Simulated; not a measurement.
**CrOs3: one candidate structure**

Where does CrOs3 go from the start given, Cu3Au (L1_2) type (Pm-3m, No. 221)?

Method: DFT PBE, scalar-relativistic, plane waves, PAW.

### 1 Starting point

The structure is cubic, space group Pm-3m (No. 221). The conventional cell has a = 3.696 Å, b = 3.696 Å, c = 3.696 Å, α = 90.00°, β = 90.00°, γ = 90.00°. Cr (site symmetry m-3m) is surrounded by 12 Os at 2.61 Å. Around Os (site symmetry 4/mmm) lie 4 Cr at 2.61 Å and 8 Os at 2.61 Å.

As a file:

```xyz
4
Lattice="3.6960 0.0000 0.0000 0.0000 3.6960 0.0000 0.0000 0.0000 3.6960" Properties=species:S:1:pos:R:3 pbc="T T T"
Cr    0.0000    0.0000    0.0000
Os    0.0000    1.8480    1.8480
Os    1.8480    0.0000    1.8480
Os    1.8480    1.8480    0.0000
```

### 2 Probe: one point at the start

input.yaml

```yaml
crystal:
  lattice:
    - [3.6960496913, 0.0, 0.0]
    - [0.0, 3.6960496913, 0.0]
    - [0.0, 0.0, 3.6960496913]
  atoms:
    - { symbol: Cr, position: [0.0, 0.0, 0.0], spin: 3.0 }
    - { symbol: Os, position: [0.0, 0.5, 0.5] }
    - { symbol: Os, position: [0.5, 0.0, 0.5] }
    - { symbol: Os, position: [0.5, 0.5, 0.0] }
basis:
  ecutwfc: 420
kpoints:
  mp_grid: { grid: [6, 6, 6] }
hamiltonian:
  xc: pbe
scf:
  occupations: { method: gaussian, width: 0.1 }
  lower_state_search: "off"
output:
  forces: true
  stress: true
  eigenvalues: true
  populations: true
magnetization:
  spin_polarized: true
```

Command:

```sh
$ dft run input.yaml --threads 1 --pin off --max-ram 2560MiB --backend cpu --events-out ev --progress --plain --runs-dir out
```

Log, cut to the lines that bear on the results:

```text
Warning: RAYON_NUM_THREADS=1 ignored (pool sized by the plan → 1); use --threads N
[...]
Pseudopotentials: kind: paw
Pseudopotential: Cr, paw, valence charge 14, recommended cutoff 420 eV (normal), Cr.paw
Pseudopotential: Os, paw, valence charge 16, recommended cutoff 420 eV (normal), Os.paw
Functional definition: PBE
[...]
Crystal: 4 atoms, lattice volume = 50.491 Å³
Basis set: ecut = 420 eV, 1021 PW (Γ), exchange–correlation on 50×50×50 points (8 copies of the dense FFT grid, shifted against one another)
Bands: 39, of which v1, the nominal top of the filled ones, is band 31 counted from 1 (30 counted from 0)
Symmetry: 48 space group operations
Space group: Pm-3m (ITA 221), of the structure as read, at distance tolerance 3.7e-5 Å
Magnetic group: BNS 221.92 (UNI 1594), of the structure as read, at distance tolerance 3.7e-5 Å
k-points: 20 of 216
[...]
Starting moments: Σ|m| = 3 μB on 1 of 4 sites
[...]
SCF iter   1: F=—  HF=-37531.694913 eV  |F-HF|=—  |Δ(HF+E_count)|=         —  Δρ=1.29e-1 (↑1.29e-1 ↓3.33e-2)  dr2=1.06e1  dr2_m=1.80e0  M=0.934 μB ∫|m|=1.678 μB  β_m=0.30  ethr=3.10e-3  ⟨swp⟩=5.4  Hψ=5060  notcnv=0
[...]
spin=Collinear: Kerker preconditioning applied to the charge; magnetization (m = ρ↑ − ρ↓) channel mixes plain (no charge-response kernel on spin).
[...]
SCF converged after 16 iterations
an eigenvalue changed by more than its tolerance at an iteration that met the thresholds in force, so the SCF went on 1 time: the last check found none over its tolerance
Magnetization: 0.4957 μB (31.2479 up, 30.7521 down)
Absolute magnetization: 0.6334 μB (∫|ρ↑−ρ↓|, with the PAW one-centre terms)
Spin contamination: 0.0490 ħ² per cell (⟨S²⟩ above its minimum at these occupations)
Per-site moments (μB) at R_I (Å): [(0.5141847276611548, 1.0780694926322785), (-0.01586710520123174, 1.0780694926322785), (-0.015867105201231645, 1.0780694926322785), (-0.015867105201231413, 1.0780694926322785)]
Free energy (F): -37530.440553 eV
[...]
E sigma→0 (E₀):  -37530.428824 eV
Entropy (-TS):   -0.023457 eV (-5.864 meV/atom)
Fermi energy:    26.117250 eV
[...]
--- Forces (eV/Å), atoms counted from 1 ---
  atom   1  Cr    -0.00000000     0.00000000     0.00000000
  atom   2  Os     0.00000000     0.00000000    -0.00000000
  atom   3  Os    -0.00000000    -0.00000000    -0.00000000
  atom   4  Os    -0.00000000     0.00000000     0.00000000
[...]
--- Stress (GPa, compression-positive) ---
       38.298251       0.000000       0.000000
        0.000000      38.298251       0.000000
       -0.000000       0.000000      38.298251
  P = ⅓ Tr σ = 38.2983 GPa (382.983 kbar)
--- Band table (eV; the first three rows and the last of 40) ---
[...]
--- Löwdin populations: 4 sites ---
  site symbol       q [e]    m [muB]
     0     Cr     14.0430     0.5542
     1     Os     15.7921    -0.0194
     2     Os     15.7921    -0.0194
     3     Os     15.7921    -0.0194
  spilling = 0.009368 (of n_electrons = 62.000000)
```

Wall time 2.7 s (1 thread of AMD EPYC 9B45 (Zen 5), shared host); peak memory 0.39 GiB.

Per atom:

| atom | moment in the atom's sphere (μB) | Löwdin electrons |
| --- | --- | --- |
| Cr1 | 0.51 | 14.04 |
| Os2 | -0.02 | 15.79 |
| Os3 | -0.02 | 15.79 |
| Os4 | -0.02 | 15.79 |

The Löwdin counts miss 0.58 of the 62 electrons, which the atomic orbitals do not span, so they are no charges.

From the probe: pressure 38.3 GPa, largest force 0.00 eV/Å, gap on this mesh none (metal). Stress or forces are large, so a loose relaxation on a coarse mesh comes first.

### 3 A loose first relaxation

Changes to input.yaml since step 2:

```diff
@@ -6,3 +6,3 @@
   atoms:
-    - { symbol: Cr, position: [0.0, 0.0, 0.0], spin: 3.0 }
+    - { symbol: Cr, position: [0.0, 0.0, 0.0], spin: 0.57 }
     - { symbol: Os, position: [0.0, 0.5, 0.5] }
@@ -26 +26,6 @@
   spin_polarized: true
+relax:
+  adjacent_minimum: "off"
+  f_tol: 0.04
+  max_steps: 70
+  cell: { stress_tol: 0.4 }
```

Command:

```sh
$ dft run input.yaml --threads 1 --pin off --max-ram 2560MiB --backend cpu --events-out ev --progress --plain --runs-dir out
```

Log:

```text
Warning: RAYON_NUM_THREADS=1 ignored (pool sized by the plan → 1); use --threads N
Engine: dft, x86_64-unknown-linux-gnu
[... 4 set-up lines as earlier in the session ...]
  parameter kappa = 0.804
  parameter beta = 0.06672455060314922
  exchange = pbe_x(kappa = kappa, mu = beta*pi^2/3)
  correlation = pbe_c(beta = beta)
Crystal: 4 atoms, lattice volume = 50.491 Å³
Basis set: ecut = 420 eV, 1021 PW (Γ), exchange–correlation on 50×50×50 points (8 copies of the dense FFT grid, shifted against one another)
Bands: 38, of which v1, the nominal top of the filled ones, is band 31 counted from 1 (30 counted from 0)
[... 2 set-up lines as earlier in the session ...]
Magnetic group: BNS 221.92 (UNI 1594), of the structure as read, at distance tolerance 3.7e-5 Å
k-points: 20 of 216
Non-local potential: Cr, projectors of the file, l = 0: 3, l = 1: 2, l = 2: 3, l = 3: 1
Non-local potential: Os, projectors of the file, l = 0: 3, l = 1: 2, l = 2: 2, l = 3: 1
PAW form: soft (Blöchl's): semilocal exchange-correlation on the pseudo side does not see the compensation charge
PAW one-centre angular grid: Cr, 590 points (default); XC on 64 Gauss nodes
PAW one-centre angular grid: Os, 590 points (default); XC on 64 Gauss nodes
Initial density: superposition of atomic densities (chi_scale 0.1, normalization cell, long waves kept (reshape's long-wave potential 0.00 eV rms))
Starting moments: Σ|m| = 0.57 μB on 1 of 4 sites
Initial wavefunctions: pseudopotential atomic-orbital guess
Functional: x = pbe(κ = 0.804, μ = 0.2195149727645171), c = pbe(β = 0.06672455060314922)
SCF iter   1: F=—  HF=-37532.424398 eV  |F-HF|=—  |Δ(HF+E_count)|=         —  Δρ=9.77e-2 (↑9.77e-2 ↓6.40e-2)  dr2=1.40e1  dr2_m=1.59e-1  M=0.120 μB ∫|m|=0.296 μB  β_m=0.30  ethr=3.10e-3  ⟨swp⟩=5.0  Hψ=4874  notcnv=0
preconditioner: auto → Kerker (q_TF=auto, 2.823 Å⁻¹)  [metal: Δε(μ)=0.049 eV  Ē_g=6.332 eV  σ=0.100 eV  W_gap=0.27  n_scr=18 (ndim 8)  ℏωp=28.6 eV  f_vac=0.000  D(μ)=2.39/eV (n_scr^D=18)]
spin=Collinear: Kerker preconditioning applied to the charge; magnetization (m = ρ↑ − ρ↓) channel mixes plain (no charge-response kernel on spin).
SCF iter   2: F=—  HF=-37531.503551 eV  |F-HF|=—  |Δ(HF+E_count)|=   9.21e-1  Δρ=6.66e-2 (↑6.48e-2 ↓6.66e-2)  dr2=1.25e1  dr2_m=2.54e-3  M=0.431 μB ∫|m|=0.496 μB  β_m=1.00  ethr=3.10e-3  ⟨swp⟩=2.8  Hψ=2880  notcnv=0  defer=38
SCF iter   3: F=—  HF=-37530.878098 eV  |F-HF|=—  |Δ(HF+E_count)|=   6.25e-1  Δρ=3.99e-2 (↑3.99e-2 ↓2.99e-2)  dr2=2.37e0  dr2_m=1.65e-2  M=0.240 μB ∫|m|=0.383 μB  β_m=0.30  ethr=3.10e-3  ⟨swp⟩=2.2  Hψ=2094  notcnv=0  defer=43
SCF iter   4: F=—  HF=-37530.534895 eV  |F-HF|=—  |Δ(HF+E_count)|=   3.43e-1  Δρ=3.13e-2 (↑3.13e-2 ↓2.47e-2)  dr2=1.92e0  dr2_m=5.77e-3  M=0.447 μB ∫|m|=0.524 μB  β_m=1.00  ethr=3.10e-3  ⟨swp⟩=2.1  Hψ=2532  notcnv=0  defer=43
SCF iter   5: F=—  HF=-37530.447294 eV  |F-HF|=—  |Δ(HF+E_count)|=   8.76e-2  Δρ=1.10e-2 (↑1.10e-2 ↓7.67e-3)  dr2=2.34e-1  dr2_m=2.00e-3  M=0.388 μB ∫|m|=0.485 μB  β_m=0.30  ethr=3.09e-3  ⟨swp⟩=2.0  Hψ=1894  notcnv=0  defer=45
SCF iter   6: F=—  HF=-37530.440545 eV  |F-HF|=—  |Δ(HF+E_count)|=   6.75e-3  Δρ=1.19e-3 (↑1.19e-3 ↓8.48e-4)  dr2=2.21e-3  dr2_m=1.44e-4  M=0.433 μB ∫|m|=0.523 μB  β_m=1.00  ethr=3.77e-4  ⟨swp⟩=2.0  Hψ=1847  notcnv=0  defer=44
SCF iter   7: F=—  HF=-37530.440332 eV  |F-HF|=—  |Δ(HF+E_count)|=   2.13e-4  Δρ=2.03e-3 (↑2.03e-3 ↓8.01e-4)  dr2=6.31e-3  dr2_m=2.05e-4  M=0.447 μB ∫|m|=0.541 μB  β_m=1.00  ethr=3.56e-6  ⟨swp⟩=2.0  Hψ=2378  notcnv=0  defer=44
SCF iter   8: F=—  HF=-37530.439976 eV  |F-HF|=—  |Δ(HF+E_count)|=   3.56e-4  Δρ=9.85e-4 (↑7.71e-4 ↓9.85e-4)  dr2=1.99e-3  dr2_m=8.33e-6  M=0.446 μB ∫|m|=0.545 μB  β_m=1.00  ethr=3.56e-6  ⟨swp⟩=1.9  Hψ=1741  notcnv=0  defer=44
SCF iter   9: F=—  HF=-37530.440086 eV  |F-HF|=—  |Δ(HF+E_count)|=   1.10e-4  Δρ=6.42e-4 (↑1.25e-4 ↓6.42e-4)  dr2=3.49e-4  dr2_m=3.69e-5  M=0.450 μB ∫|m|=0.551 μB  β_m=1.00  ethr=3.21e-6  ⟨swp⟩=1.0  Hψ=1484  notcnv=0  defer=44
SCF iter  10: F=—  HF=-37530.440157 eV  |F-HF|=—  |Δ(HF+E_count)|=   7.09e-5  Δρ=3.38e-4 (↑2.19e-4 ↓3.38e-4)  dr2=1.24e-5  dr2_m=3.55e-5  M=0.455 μB ∫|m|=0.558 μB  β_m=1.00  ethr=5.63e-7  ⟨swp⟩=1.2  Hψ=1501  notcnv=0  defer=44
SCF iter  11: F=—  HF=-37530.440230 eV  |F-HF|=—  |Δ(HF+E_count)|=   7.28e-5  Δρ=2.54e-4 (↑2.54e-4 ↓2.34e-4)  dr2=4.54e-7  dr2_m=2.74e-5  M=0.459 μB ∫|m|=0.564 μB  β_m=0.30  ethr=1.99e-8  ⟨swp⟩=2.0  Hψ=1835  notcnv=0  defer=44
Mixer restart at iter 11: flushing history
spin-set hold released at iteration 11 (site moments contracting): the magnetisation degrees of freedom join the quasi-Newton model from the next iteration; the mixer history was flushed
SCF iter  12: F=—  HF=-37530.440306 eV  |F-HF|=—  |Δ(HF+E_count)|=   7.59e-5  Δρ=3.28e-4 (↑3.28e-4 ↓3.14e-4)  dr2=3.28e-7  dr2_m=4.76e-5  M=0.461 μB ∫|m|=0.568 μB  β_m=0.36  ethr=7.33e-10  ⟨swp⟩=2.0  Hψ=2602  notcnv=0  defer=44
SCF iter  13: F=—  HF=-37530.440427 eV  |F-HF|=—  |Δ(HF+E_count)|=   1.22e-4  Δρ=4.84e-4 (↑4.84e-4 ↓3.37e-4)  dr2=1.55e-5  dr2_m=7.78e-5  M=0.470 μB ∫|m|=0.581 μB  β_m=0.82  ethr=5.29e-10  ⟨swp⟩=3.0  Hψ=3126  notcnv=0  defer=44
SCF iter  14: F=—  HF=-37530.440520 eV  |F-HF|=—  |Δ(HF+E_count)|=   9.29e-5  Δρ=7.21e-4 (↑2.29e-4 ↓7.21e-4)  dr2=6.07e-4  dr2_m=2.92e-5  M=0.476 μB ∫|m|=0.593 μB  β_m=0.34  ethr=5.29e-10  ⟨swp⟩=2.6  Hψ=3017  notcnv=0  defer=44
SCF iter  15: F=—  HF=-37530.440527 eV  |F-HF|=—  |Δ(HF+E_count)|=   6.82e-6  Δρ=2.16e-4 (↑1.53e-4 ↓2.16e-4)  dr2=3.08e-6  dr2_m=1.57e-5  M=0.485 μB ∫|m|=0.608 μB  β_m=0.91  ethr=5.29e-10  ⟨swp⟩=2.9  Hψ=3061  notcnv=0  defer=44
SCF iter  16: F=—  HF=-37530.440553 eV  |F-HF|=—  |Δ(HF+E_count)|=   2.58e-5  Δρ=6.84e-5 (↑6.84e-5 ↓5.95e-5)  dr2=9.60e-6  dr2_m=2.56e-7  M=0.496 μB ∫|m|=0.629 μB  β_m=0.96  ethr=5.29e-10  ⟨swp⟩=3.0  Hψ=3296  notcnv=0  defer=44
SCF iter  17: F=—  HF=-37530.440553 eV  |F-HF|=—  |Δ(HF+E_count)|=   2.44e-7  Δρ=2.96e-5 (↑2.96e-5 ↓6.91e-6)  dr2=8.25e-7  dr2_m=7.21e-8  M=0.496 μB ∫|m|=0.629 μB  β_m=0.98  ethr=5.29e-10  ⟨swp⟩=2.0  Hψ=2612  notcnv=0  defer=44
SCF iter  18: F=—  HF=-37530.440553 eV  |F-HF|=—  |Δ(HF+E_count)|=   3.27e-8  Δρ=7.82e-6 (↑7.82e-6 ↓4.84e-6)  dr2=1.04e-7  dr2_m=2.06e-9  M=0.496 μB ∫|m|=0.630 μB  β_m=0.99  ethr=5.29e-10  ⟨swp⟩=1.8  Hψ=1847  notcnv=0  defer=44
SCF iter  19: F=-37530.440553 eV  HF=-37530.440553 eV  |F-HF|=1.94e-9  |Δ(HF+E_count)|=   3.73e-9  Δρ=1.12e-6 (↑1.12e-6 ↓7.54e-7)  dr2=2.14e-9  dr2_m=6.37e-11  M=0.496 μB ∫|m|=0.630 μB  ethr=1.61e-10  ⟨swp⟩=7.0  Hψ=3987  notcnv=0
SCF 1 converged in 19 iterations: F = -37530.440553 eV  dr2 = 2.14e-9
relax step   1: F+E_penalty+E_count = -37530.44055261 eV  Δ(F+E_penalty+E_count) = +0.000e0 eV  max|allowed force component| = 3.905e-29 eV/Å  Δτ_max = 0.0000 Å  P = +38.298 GPa  Ω = 50.491 Å³  (19 SCF iters, dr2 threshold 1.00e-7 eV, accepted)
[... 25 lines left out ...]
relax step   2: F+E_penalty+E_count = -37530.78914980 eV  Δ(F+E_penalty+E_count) = -3.486e-1 eV  max|allowed force component| = 5.982e-30 eV/Å  Δτ_max = 0.0000 Å  P = -16.328 GPa  Ω = 58.241 Å³  energy of the carried Pulay correction = -4.997e-3 eV  (14 SCF iters, dr2 threshold 4.00e-7 eV, accepted)
[... 19 lines left out ...]
relax step   3: F+E_penalty+E_count = -37530.94985703 eV  Δ(F+E_penalty+E_count) = -1.607e-1 eV  max|allowed force component| = 1.998e-29 eV/Å  Δτ_max = 0.0000 Å  P = -2.996 GPa  Ω = 55.687 Å³  energy of the carried Pulay correction = -3.430e-3 eV  (13 SCF iters, dr2 threshold 4.00e-7 eV, accepted)
[... 16 lines left out ...]
relax step   4: F+E_penalty+E_count = -37530.95475110 eV  Δ(F+E_penalty+E_count) = -4.894e-3 eV  max|allowed force component| = 1.032e-29 eV/Å  Δτ_max = 0.0000 Å  P = -0.073 GPa  Ω = 55.211 Å³  energy of the carried Pulay correction = -3.130e-3 eV  (10 SCF iters, dr2 threshold 4.00e-7 eV, accepted)
[... 14 lines left out ...]
relax step   5: F+E_penalty+E_count = -37530.95753036 eV  Δ(F+E_penalty+E_count) = -2.779e-3 eV  max|allowed force component| = 5.136e-30 eV/Å  Δτ_max = 0.0000 Å  P = -0.060 GPa  Ω = 55.211 Å³  stress off target by 5.99e-2 GPa  SCF on the basis re-selected at this cell (its energy is not comparable with the rows above)  (8 SCF iters)
basis re-selected at this cell: Δ(F+E_penalty+E_count) = -2.779e-3 eV, ΔP = +0.013 GPa vs the last step (what re-selecting the basis moved, of the pressure what is left beyond the Pulay correction that the steps carried, after the strain that the cell walked since its last selection, with what the two solves' SCF thresholds leave and, on support functions, any second-order correction that the steps lacked; it is no measure of the basis error at this ecutwfc). The dense FFT grid was sized anew with the basis: this SCF ran on 27×27×27 points, the steps before it on 25×25×25, so part of this shift can come from that change (see relax.cell in the input reference). This SCF's stress stands 5.99e-2 GPa from its target on what of the cell is left free (relax.cell.stress_tol is 4.00e-1 GPa) and its largest allowed force component is 5.14e-30 eV/Å (relax.f_tol is 4.00e-2 eV/Å): within both
SCF converged after 8 iterations
Magnetization: 0.5646 μB (31.2823 up, 30.7177 down)
Absolute magnetization: 0.9649 μB (∫|ρ↑−ρ↓|, with the PAW one-centre terms)
Spin contamination: 0.1056 ħ² per cell (⟨S²⟩ above its minimum at these occupations)
Per-site moments (μB) at R_I (Å): [(0.7254998074595609, 1.110666724784216), (-0.05926284377077834, 1.110666724784216), (-0.05926284377077859, 1.110666724784216), (-0.059262843770778194, 1.110666724784216)]
Free energy (F): -37530.957530 eV
Harris-Foulkes:  -37530.957530 eV  (|F-HF|=1.92e-9)
Internal energy: -37530.933800 eV  (E = F + TS)
E sigma→0 (E₀):  -37530.945665 eV
Entropy (-TS):   -0.023731 eV (-5.933 meV/atom)
Fermi energy:    23.490720 eV
--- Per-component energies (eV) ---
  E_band       = -383.361087
  E_kinetic    = 2026.859517
  E_local      = -3648.608690  (includes V_loc(G=0)·N_el)
  E_nonlocal   = 72.663776
  E_hartree    = 1531.155072
  E_xc         = -939.687575
  E_vxc        = -1030.216211  (∫ρ·V_xc dr)
  E_paw        = -28229.535024  (= ΣΔE_a)
  E_vpaw       = -866.370864  (= ΣTr[D̂ρ^β])
  E_aug_tail   = 0.000083  (compensation charges beyond the density's cutoff)
  E_ewald      = -8343.780960
  E_smearing   = -0.023731  (= −TS)
  E_closure    = 0.000000  (closes the sum)
  Σ components = -37530.957530   (vs F -37530.957530, Δ=0.00e0)
--- Forces (eV/Å), atoms counted from 1 ---
  atom   1  Cr    -0.00000000    -0.00000000    -0.00000000
  atom   2  Os     0.00000000     0.00000000    -0.00000000
  atom   3  Os    -0.00000000    -0.00000000    -0.00000000
  atom   4  Os    -0.00000000    -0.00000000    -0.00000000
  max |Σ_I F_I| component: 8.91e-30 eV/Å
--- Stress (GPa, compression-positive) ---
       -0.059912       0.000000      -0.000000
        0.000000      -0.059912       0.000000
       -0.000000       0.000000      -0.059912
  P = ⅓ Tr σ = -0.0599 GPa (-0.599 kbar)
--- Band table (eV; the first three rows and the last of 40) ---
  k-point 0 ↑: bands = ["-62.6982", "-62.5912", "-62.5912", "-48.5785", "-22.4960", "-22.4960", "-22.4960", "-21.9673", "-21.9673", "-21.9673", "-21.7402", "-21.7402", "-21.7402", "-19.8915", "-19.8915", "-19.8915", "13.5099", "16.2780", "17.1686", "17.1686", "17.5244", "17.5244", "17.5244", "21.4098", "21.4098", "21.4098", "23.8647", "23.8647", "25.5672", "25.5672", "25.8426", "25.8426", "25.8426", "26.1068", "26.1068", "26.1068", "26.3425", "27.0370"]
[... 3 lines left out ...]
--- Relaxed structure (4 steps of the walk, 4 accepted, 1 SCFs on fresh bases) ---
  F+E_penalty+E_count = -37530.95753036 eV   max|allowed force component| = 5.136e-30 eV/Å   (the final SCF, on the basis selected at the relaxed cell)
  cell:  # Å, volume = 55.2108 Å³
    - [3.807805928403258, -6.419766481290787e-35, -1.2518544638517031e-33]
    - [-6.419766481290787e-35, 3.807805928403258, -1.2839532962581572e-34]
    - [-1.5086451231033347e-33, -1.2839532962581572e-34, 3.807805928403258]
  atoms:
    - { symbol: Cr, position: [1.1941369365987565e-35, -3.121039720657354e-36, 5.427895166359709e-37] }
    - { symbol: Os, position: [-4.5594319397426174e-35, 0.5, 0.5] }
    - { symbol: Os, position: [0.5, 1.2077066745151193e-35, 0.5] }
    - { symbol: Os, position: [0.5, 0.5, -3.799526616451547e-36] }
--- Löwdin populations: 4 sites ---
  site symbol       q [e]    m [muB]
     0     Cr     14.0084     0.7736
     1     Os     15.7910    -0.0689
     2     Os     15.7910    -0.0689
     3     Os     15.7910    -0.0689
  spilling = 0.009975 (of n_electrons = 62.000000)
```

It took 9.7 s on 1 thread of AMD EPYC 9B45 (Zen 5), shared host; peak memory 0.43 GiB.

The steps of the relaxation:

| step | energy from step 1 (eV/cell) | largest force component (eV/Å) | pressure (GPa) | volume (Å³) |
| --- | --- | --- | --- | --- |
| 1 | 0.0000 | 0.0000 | 38.30 | 50.49 |
| 2 | -0.3486 | 0.0000 | -16.33 | 58.24 |
| 3 | -0.5093 | 0.0000 | -3.00 | 55.69 |
| 4 | -0.5142 | 0.0000 | -0.07 | 55.21 |
| 5 | -0.5170 | 0.0000 | -0.06 | 55.21 |

Step 1 is the start. Step 5 repeats the geometry before it on a plane-wave basis chosen anew for that cell, so its energy need not be comparable with the rows above.

|  | before | after | change |
| --- | --- | --- | --- |
| a (Å) | 3.696 | 3.808 | +3.0 % |
| b (Å) | 3.696 | 3.808 | +3.0 % |
| c (Å) | 3.696 | 3.808 | +3.0 % |
| volume (Å³/atom) | 12.62 | 13.80 | +9.3 % |
| shortest distance (Å) | 2.614 | 2.693 | +3.0 % |
| space group (0.01 Å) | Pm-3m | Pm-3m | same |

The run keeps the 48 symmetry operations of the start, so it could not have lowered the symmetry.

Per atom:

| atom | moment in the atom's sphere (μB) | Löwdin electrons |
| --- | --- | --- |
| Cr1 | 0.73 | 14.01 |
| Os2 | -0.06 | 15.79 |
| Os3 | -0.06 | 15.79 |
| Os4 | -0.06 | 15.79 |

The Löwdin counts miss 0.62 of the 62 electrons, which the atomic orbitals do not span, so they are no charges.

(Continued in part 2 of 2.)
